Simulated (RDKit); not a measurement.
# One shape, several levels: Si2H5ClO (SMILES O[SiH]([SiH3])Cl)

Wanted: a comparison of 3 runs (MMFF94, UFF, extended Hückel) of Si2H5ClO. The job is set up through a Python script.

The calculation is run with RDKit 2026.09.1.

1 further run of the same task is left out (set aside as unsound or not needed).

### 1 The system as given

Si2H5ClO: 9 atoms, total charge 0, spin state singlet. As SMILES, `O[SiH]([SiH3])Cl`. Geometry: relaxed at PBE0-D4/def2-TZVP. This is one conformer, not always the lowest.

Bond lengths: O1–Si2 1.639 Å, Si2–Si3 2.335 Å, Si2–Cl4 2.068 Å, O1–H5 0.959 Å, Si2–H6 1.486 Å, Si3–H7 1.487 Å, Si3–H8 1.485 Å, Si3–H9 1.487 Å. Some angles: O1–Si2–Si3 107.4°, O1–Si2–Cl4 110.6°, Si3–Si2–Cl4 108.6°, O1–Si2–H6 111.0°, Si3–Si2–H6 114.5°, Cl4–Si2–H6 104.7°, Si2–O1–H5 118.4°, Si2–Si3–H7 110.4°, Si2–Si3–H8 109.5°, Si2–Si3–H9 108.6°.

### 2 A single-point energy at MMFF94 (run 1)

Contents of mol.xyz:

```xyz
9

O      0.516900     0.942100    -1.606400
Si    -0.265600     0.799800    -0.173200
Si     0.351900    -1.250200     0.759300
Cl    -2.313400     0.805800    -0.459000
H      0.374000     1.735000    -2.126800
H     -0.002900     1.975800     0.697100
H      1.819900    -1.291800     0.992500
H     -0.039700    -2.350400    -0.158700
H     -0.352700    -1.412300     2.058200
```

Contents of run.py:

```python
import json
import numpy as np
from rdkit import Chem
from rdkit.Chem import AllChem
from rdkit.Chem import rdDetermineBonds

m = Chem.MolFromXYZFile("mol.xyz")
rdDetermineBonds.DetermineBonds(m, charge=0)
print("perceived SMILES:", Chem.MolToSmiles(Chem.RemoveHs(m)))
symbols = [a.GetSymbol() for a in m.GetAtoms()]
start = m.GetConformer().GetPositions().copy()

props = AllChem.MMFFGetMoleculeProperties(m, mmffVariant="MMFF94")
ff = AllChem.MMFFGetMoleculeForceField(m, props)
e = ff.CalcEnergy()
g = np.array(ff.CalcGrad()).reshape(-1, 3)
print(f"MMFF94 energy {e:.5f} kcal/mol, gradient norm {np.linalg.norm(g):.4f} kcal/mol/angstrom")
print("atom  type  charge   gradient")
for i, a in enumerate(symbols):
    print(f"{a:<2}{i + 1:<3} {props.GetMMFFAtomType(i):4d} {props.GetMMFFPartialCharge(i):8.4f}  " + " ".join(f"{c:9.4f}" for c in g[i]))
names = ["Bond", "Angle", "StretchBend", "Oop", "Torsion", "VdW", "Ele"]
terms = []
for name in names:
    for other in names:
        getattr(props, f"SetMMFF{other}Term")(other == name)
    terms.append(AllChem.MMFFGetMoleculeForceField(m, props).CalcEnergy())
    print(f"{name:<12} {terms[-1]:11.5f} kcal/mol")
json.dump(dict(symbols=symbols, start=start.tolist(), energy=e, gradient=g.tolist(), charges_other=[props.GetMMFFPartialCharge(i) for i in range(len(symbols))], atom_types=[str(props.GetMMFFAtomType(i)) for i in range(len(symbols))], energy_term_names=names, energy_terms=terms), open("results.json", "w"))
```

Launch:

```
$ python run.py
```

Standard output:

```text
perceived SMILES: O[Si@H]([SiH3])Cl
MMFF94 energy 28.67130 kcal/mol, gradient norm 30.4644 kcal/mol/angstrom
atom  type  charge   gradient
O 1      6  -0.6974    -1.4426    3.8913    9.0393
Si2     19   0.8675     9.3353    8.2686  -17.0668
Si3     19   0.6000     2.5873   -4.3443   -2.9844
Cl4     12  -0.3701   -10.3533   -1.7073    6.7138
H 5     21   0.4000     4.5716  -11.1832    5.0247
H 6      5  -0.2000    -3.1356    0.8113    1.1022
H 7      5  -0.2000    -0.9353    0.6584   -0.5323
H 8      5  -0.2000    -0.2926    2.0992   -0.1609
H 9      5  -0.2000    -0.3348    1.5061   -1.1357
Bond             0.42528 kcal/mol
Angle            0.76776 kcal/mol
StretchBend      0.05768 kcal/mol
Oop              0.00000 kcal/mol
Torsion          0.68948 kcal/mol
VdW             -0.27543 kcal/mol
Ele             27.00653 kcal/mol
```

Run time: 0.36 s. Hardware: 1 thread of Arm Neoverse N1, shared host.

### 3 A single-point energy at UFF (run 2)

Contents of mol.sdf:

```

     RDKit          3D

  9  8  0  0  0  0  0  0  0  0999 V2000
    0.5169    0.9421   -1.6064 O   0  0  0  0  0  0  0  0  0  0  0  0
   -0.2656    0.7998   -0.1732 Si  0  0  2  0  0  4  0  0  0  0  0  0
    0.3519   -1.2502    0.7593 Si  0  0  0  0  0  4  0  0  0  0  0  0
   -2.3134    0.8058   -0.4590 Cl  0  0  0  0  0  0  0  0  0  0  0  0
    0.3740    1.7350   -2.1268 H   0  0  0  0  0  0  0  0  0  0  0  0
   -0.0029    1.9758    0.6971 H   0  0  0  0  0  0  0  0  0  0  0  0
    1.8199   -1.2918    0.9925 H   0  0  0  0  0  0  0  0  0  0  0  0
   -0.0397   -2.3504   -0.1587 H   0  0  0  0  0  0  0  0  0  0  0  0
   -0.3527   -1.4123    2.0582 H   0  0  0  0  0  0  0  0  0  0  0  0
  2  1  1  0
  3  2  1  0
  4  2  1  0
  5  1  1  0
  2  6  1  1
  7  3  1  0
  8  3  1  0
  9  3  1  0
M  END
$$$$
```

Contents of run.py:

```python
# UFF energy with RDKit
import json
import numpy as np
from rdkit import Chem
from rdkit.Chem import AllChem

m = Chem.MolFromMolFile("mol.sdf", removeHs=False)
symbols = [a.GetSymbol() for a in m.GetAtoms()]
start = m.GetConformer().GetPositions().copy()

ff = AllChem.UFFGetMoleculeForceField(m)
e = ff.CalcEnergy()
g = np.array(ff.CalcGrad()).reshape(-1, 3)
print(f"UFF energy {e:.5f} kcal/mol, gradient norm {np.linalg.norm(g):.4f} kcal/mol/angstrom")
json.dump(dict(symbols=symbols, start=start.tolist(), energy=e, gradient=g.tolist()), open("results.json", "w"))
```

Launch:

```
$ python run.py
```

Standard output:

```text
UFF energy 8.15367 kcal/mol, gradient norm 120.8596 kcal/mol/angstrom
```

Wall time 0.35 s (1 thread of Arm Neoverse N1, shared host).

### 4 The charge distribution at extended Hückel (run 3)

mol.xyz is that of step 2.

Contents of job.py:

```python
# eht eht with RDKit
import json
import numpy as np
from rdkit import Chem
from rdkit.Chem import AllChem
from rdkit.Chem import rdDetermineBonds
from rdkit.Chem import rdEHTTools

molecule = Chem.MolFromXYZFile("mol.xyz")
symbols = [a.GetSymbol() for a in molecule.GetAtoms()]
start = molecule.GetConformer().GetPositions().copy()

ok, res = rdEHTTools.RunMol(molecule, keepOverlapAndHamiltonianMatrices=True)
if not ok:
    raise RuntimeError("the extended Hueckel run failed")
eps = np.array(res.GetOrbitalEnergies())
nel = res.numElectrons
homo = (nel + 1) // 2 - 1
print(f"{res.numOrbitals} orbitals, {nel} valence electrons, sum of one-electron energies {res.totalEnergy:.4f} eV")
for i in range(max(0, homo - 8), min(len(eps), homo + 4)):
    print(f"{i + 1:4d} {eps[i]:10.4f} eV", "(HOMO)" if i == homo else "(LUMO)" if i == homo + 1 else "")
q = np.array(res.GetAtomicCharges())
print("Mulliken charges:", " ".join(f"{a}{i + 1}={c:+.3f}" for i, (a, c) in enumerate(zip(symbols, q))))
op = res.GetReducedOverlapPopulationMatrix()
pairs = [(k, i, op[i * (i + 1) // 2 + k]) for i in range(len(symbols)) for k in range(i) if abs(op[i * (i + 1) // 2 + k]) > 0.1]
print("reduced overlap populations above 0.1")
for k, i, p in pairs:
    print(f"  {symbols[k]}{k + 1}-{symbols[i]}{i + 1} {p:7.3f}")
json.dump(dict(symbols=symbols, start=start.tolist(), energy=res.totalEnergy * 23.060548, homo=eps[homo], lumo=eps[homo + 1] if homo + 1 < len(eps) else None, orbital_energies=eps.round(4).tolist(), charges_mulliken=q.tolist(), bond_orders=[[k + 1, i + 1, round(p, 4)] for k, i, p in pairs], nel=nel), open("results.json", "w"))
```

Launch:

```
$ python job.py
```

Standard output:

```text
!!! Warning !!! Distance between atoms 5 and 1 (0.959128 A) is suspicious.
21 orbitals, 26 valence electrons, sum of one-electron energies -463.6539 eV
   5   -16.4255 eV
   6   -15.2684 eV
   7   -15.0367 eV
   8   -14.9502 eV
   9   -14.8904 eV
  10   -14.5264 eV
  11   -14.1646 eV
  12   -13.8737 eV
  13   -11.9352 eV (HOMO)
  14     0.9146 eV (LUMO)
  15     2.5047 eV
  16     4.6897 eV
Mulliken charges: O1=-1.052 Si2=+1.333 Si3=+0.617 Cl4=-0.386 H5=+0.428 H6=-0.275 H7=-0.225 H8=-0.217 H9=-0.222
reduced overlap populations above 0.1
  O1-Si2   0.453
  Si2-Si3   0.839
  Si2-Cl4   0.698
  O1-H5   0.615
  Si2-H6   0.711
  Si3-H7   0.728
  Si3-H8   0.732
  Si3-H9   0.732
```

It took 0.34 s on 1 thread of Arm Neoverse N1, shared host.

Atomic charges (e):

| atom | Mulliken |
| --- | --- |
| O1 | -1.052 |
| Si2 | +1.333 |
| Si3 | +0.617 |
| Cl4 | -0.386 |
| H5 | +0.428 |
| H6 | -0.275 |
| H7 | -0.225 |
| H8 | -0.217 |
| H9 | -0.222 |

### 5 All runs side by side

| run | level | task | energy (Eh) | largest force (eV/Å) | wall time |
| --- | --- | --- | --- | --- | --- |
| 1 | MMFF94 | energy | 0.045691 | 0.917 | 0.36 s |
| 2 | UFF | energy | 0.012994 | 3.668 | 0.35 s |
| 3 | extended Hückel | properties | -17.038966 | – | 0.34 s |

### 6 Results

| quantity | value |
| --- | --- |
| run 3: sum of orbital energies | -17.03897 Eh |
| run 3: HOMO energy | -11.94 eV |
| run 3: LUMO energy | 0.91 eV |
| run 3: HOMO–LUMO gap | 12.85 eV |

**Reading.** Force-field and semi-empirical energies have zeros of their own, so their totals don't compare. All runs together took 1.1 s, the longest 0.36 s.
